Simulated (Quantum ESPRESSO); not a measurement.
MoSe in Quantum ESPRESSO: convergence with SCF threshold

The system is MoSe.

```
Mo Se
1.0
     3.47067    0.00000    0.00000
    -1.73533    3.00569    0.00000
     0.00000    0.00000    4.37280
Mo Se
1 1
Direct
  0.66667 0.33333 0.02544
  0.33333 0.66667 0.11843
```

The cell was built by a generator and needn't be a form met in nature.

```yaml
Program: Quantum ESPRESSO 7.5
Task: single point
Functional: PBE
Potentials_or_basis: PseudoDojo 0.5 SR PBE standard
Cutoff: 1170 eV
Density_cutoff: 4680 eV
k_mesh: 9 × 9 × 6
Occupations: gaussian, width 0.136 eV
Spin: no spin polarisation
```

These are the settings of the first run; the series varies SCF threshold, with any setting tied to it.

Hardware: 1 thread of Arm Neoverse V1, with other jobs on the host.

| SCF threshold | energy less the tightest run, at zero smearing (meV/atom) | pressure (GPa) | largest force (eV/Å) | SCF cycles | CPU time (s) | peak memory (GiB) |
| --- | --- | --- | --- | --- | --- | --- |
| 0.001 Ry | 1.99 | 71.18 | 6.108 | 4 | 42 | 0.14 |
| 0.0001 Ry | 0.03 | 70.03 | 6.194 | 5 | 48 | 0.14 |
| 1e-05 Ry | 0.01 | 69.93 | 6.183 | 6 | 56 | 0.14 |
| 1e-06 Ry | 0.00 | 69.94 | 6.178 | 7 | 62 | 0.14 |
| 1e-07 Ry | 0.00 | 69.90 | 6.183 | 8 | 69 | 0.14 |
| 1e-08 Ry | 0.00 | 69.89 | 6.184 | 9 | 76 | 0.14 |
| 1e-10 Ry | 0.00 | 69.90 | 6.183 | 10 | 84 | 0.14 |
| 1e-12 Ry | 0.00 | 69.90 | 6.183 | 12 | 95 | 0.14 |

Against the tightest run, the energy stays within 1 meV/atom from 0.0001 Ry on; the pressure stays within 0.1 GPa from 1e-05 Ry on; the largest force stays within 0.005 eV/Å from 1e-07 Ry on. The tightest run that finished is the yardstick and may itself not be fully converged.

Caveat, for the tightest run too: the pressure on the cell as given is tens of GPa; this functional lacks dispersion, which binds the layers, so the pressure and a relaxed spacing across them are unreliable; forces of over 1 eV/Å show positions far from the minimum, so gaps and moduli don't describe the material at rest.
